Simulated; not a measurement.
# CH5NOSSe: ladder of methods at one geometry, by script

The task is a ladder of methods at one geometry, for CH5NOSSe.

Computed with an electronic-structure code through its Python package. The levels of theory stand in the script.

## 1. The structure

Bond lengths: N1–C2 1.480 Å, C2–O3 1.393 Å, C2–S4 1.748 Å, C2–Se5 1.966 Å, N1–H6 0.996 Å, N1–H7 1.097 Å, O3–H8 0.976 Å, S4–H9 1.450 Å, Se5–H10 1.541 Å. Angles: N1–C2–O3 108.9°, N1–C2–S4 111.4°, N1–C2–Se5 110.8°, O3–C2–S4 109.4°, O3–C2–Se5 108.2°, S4–C2–Se5 108.1°, C2–N1–H6 111.0°, C2–N1–H7 105.5°, H6–N1–H7 104.2°, C2–O3–H8 107.4°, C2–S4–H9 96.4°, C2–Se5–H10 90.8°.

The script holds or builds the structure itself.

## 2. Script

ch5nosse.py reads:

```python
from pathlib import Path

import dft as az
import numpy as np


def main() -> None:
    geometry_ang = [
        ('N', [0.4576, 0.4896, 0.9294]),
        ('C', [-0.2206, -0.0743, -0.2588]),
        ('O', [0.1232, -1.4185, -0.3784]),
        ('S', [-1.9581, 0.0709, -0.1314]),
        ('Se', [0.3526, 0.8544, -1.8946]),
        ('H', [1.447, 0.4692, 0.8186]),
        ('H', [0.2084, 1.5575, 0.9304]),
        ('H', [-0.0569, -1.8443, 0.4816]),
        ('H', [-2.0806, -0.5725, 1.1628]),
        ('H', [1.8105, 0.4169, -1.6566]),
    ]
    mol = az.Crystal.molecule()
    for symbol, xyz in geometry_ang:
        mol = mol.atom(symbol, xyz)

    model = mol.calculation().basis(gaussian='def2-SVP')

    print('functional    E (Ha)        dipole (D)   HOMO (eV)  LUMO (eV)')
    for name in ['pbe0', 'b3lyp', 'pbe', 'hf']:
        r = model.functional(name).forces().orbitals().run(threads=1, pin='off', runs_dir='runs').report
        lines = Path(r['orbitals_path']).read_text().splitlines()
        field_of = lambda key: [line.split('=')[1].strip() for line in lines if line.startswith(key)]
        orbitals = [(27.211386 * float(e), s, float(n)) for e, s, n in zip(field_of('Ene='), field_of('Spin='), field_of('Occup='))]
        homo = max(e for e, _, n in orbitals if n > 0.5)
        lumo = min(e for e, _, n in orbitals if n < 0.5)
        dipole = 4.803205 * np.linalg.norm(r['charge_distribution']['dipole_moment_e_ang'])
        print(f'{name:10s} {r["free_energy_ev"] / 27.211386246:14.6f} {dipole:9.3f} {homo:11.3f} {lumo:10.3f}')


if __name__ == '__main__':
    main()
```

## 3. The calls as engine input

The package turns the script's settings into the engine's input (first run):

```yaml
crystal:
  periodic: [false, false, false]
  atoms:
    - { symbol: "N", position_ang: [0.4576, 0.4896, 0.9294] }
    - { symbol: C, position_ang: [-0.2206, -0.0743, -0.2588] }
    - { symbol: O, position_ang: [0.1232, -1.4185, -0.3784] }
    - { symbol: S, position_ang: [-1.9581, 0.0709, -0.1314] }
    - { symbol: Se, position_ang: [0.3526, 0.8544, -1.8946] }
    - { symbol: H, position_ang: [1.447, 0.4692, 0.8186] }
    - { symbol: H, position_ang: [0.2084, 1.5575, 0.9304] }
    - { symbol: H, position_ang: [-0.0569, -1.8443, 0.4816] }
    - { symbol: H, position_ang: [-2.0806, -0.5725, 1.1628] }
    - { symbol: H, position_ang: [1.8105, 0.4169, -1.6566] }
basis:
  gaussian:
    orbitals: def2-SVP
hamiltonian:
  xc: pbe0
output:
  orbitals: {}
  forces: true
```

## 4. Launch

The run is started by

```sh
python ch5nosse.py
```

What it wrote:

```text
functional    E (Ha)        dipole (D)   HOMO (eV)  LUMO (eV)
pbe0         -2969.642198     2.458      -6.468     -0.504
b3lyp        -2970.297625     2.294      -6.171     -0.713
pbe          -2969.527613     2.394      -5.149     -1.380
hf           -2966.859121     2.446      -9.367      2.942
```

Run time: 18 s. Hardware: 1 thread of Arm Neoverse V2, shared host; peak memory 0.35 GiB.

## 5. What changed from run to run

The engine's inputs for the other runs:

Run 2, against run 1:

```diff
@@ -18 +18 @@
-  xc: pbe0
+  xc: b3lyp
```

Run 3, against run 1:

```diff
@@ -18 +18 @@
-  xc: pbe0
+  xc: pbe
```

Run 4, against run 1:

```diff
@@ -18 +18 @@
-  xc: pbe0
+  xc: hf
```

## 6. What each run gave

From the records of these 4 runs:

| run | functional | energy (eV) | SCF cycles | CPU time (s) |
| --- | --- | --- | --- | --- |
| 1 | pbe0 | -80808.0809 | 18 | 5.6 |
| 2 | b3lyp | -80825.9159 | 18 | 5.7 |
| 3 | pbe | -80804.9629 | 20 | 4.1 |
| 4 | hf | -80732.3495 | 11 | 2.7 |

Totals hang on method, basis and potentials, so only like runs compare.

The fields below are those of run 1.

## 7. The molecule's orbitals and density

Orbitals, density, ELF and potential are computed afterwards from the orbital file.

Frontier orbitals at PBE0/def2-SVP, with the share of their density that lies nearest to each atom:

```csv
orbital,energy (eV),lies on
HOMO,-6.47,Se5 63 %; N1 14 %; S4 9 %
LUMO,-0.50,Se5 34 %; H10 26 %; S4 15 %
```

ELF in a plane through or near 4 of the atoms.

Ten even steps from ' ' (0.00) to '@' (1.00):
```
                                                        
                                                        
                                                        
                      ..----..                          
                    --%%@@@@%%==                        
                    ==%%@@@@@@**                        
                    ::##@@@@%%**..      ......          
                    ..--####**--    ..++%%%%##::        
            ......    ..++**++--....==@@@@@@@@**..      
        ..--++++++::..::**##++++==--**@@@@@@@@%%::      
      ..++@@@@@@@@**--++**..====**==++%%@@@@@@++..      
      ::**@@@@@@@@##====**++--++--::==++**++==..        
      ..++%%@@@@@@**==::::::==--....--==--..            
        ..==******==--..  ..----..  ..::::              
            ..::::--::    ..--==..                      
              ....::..      ....                        
                                                        
                                                        
                                                        
                                                        
```
The map spans 10.1 Å across and 8.8 Å up, centred on the molecule. Atoms in the plane (x, y in Å): C2 (0.1, -0.2), H7 (-0.3, 1.8), H9 (2.4, 0.2), H10 (-2.4, -0.7).

On the surface of density 0.002 e/bohr³ the electrostatic potential runs from -1.48 V near O3 to 2.08 V near H8.

## 8. Outcome

```
                                       quantity    value
                                  runs compared        4
HOMO-LUMO gap of the mean field (PBE0/def2-SVP)  5.96 eV
```

All 4 runs converged, in 11 to 20 cycles. Caveats:
- The geometry is a force-field or estimated start, not a minimum of this method, and the basis set is short of its limit. A lower total doesn't mark the better method: functionals have no common bound, and MP2 and coupled cluster aren't variational.
- b3lyp holds the VWN-RPA fit, as in Gaussian; the form of ORCA and Turbomole is b3lyp5.
- Levels such as HOMO and LUMO are orbital energies: with these approximate functionals they aren't the ionisation energy and electron affinity, and their gap isn't the fundamental gap.
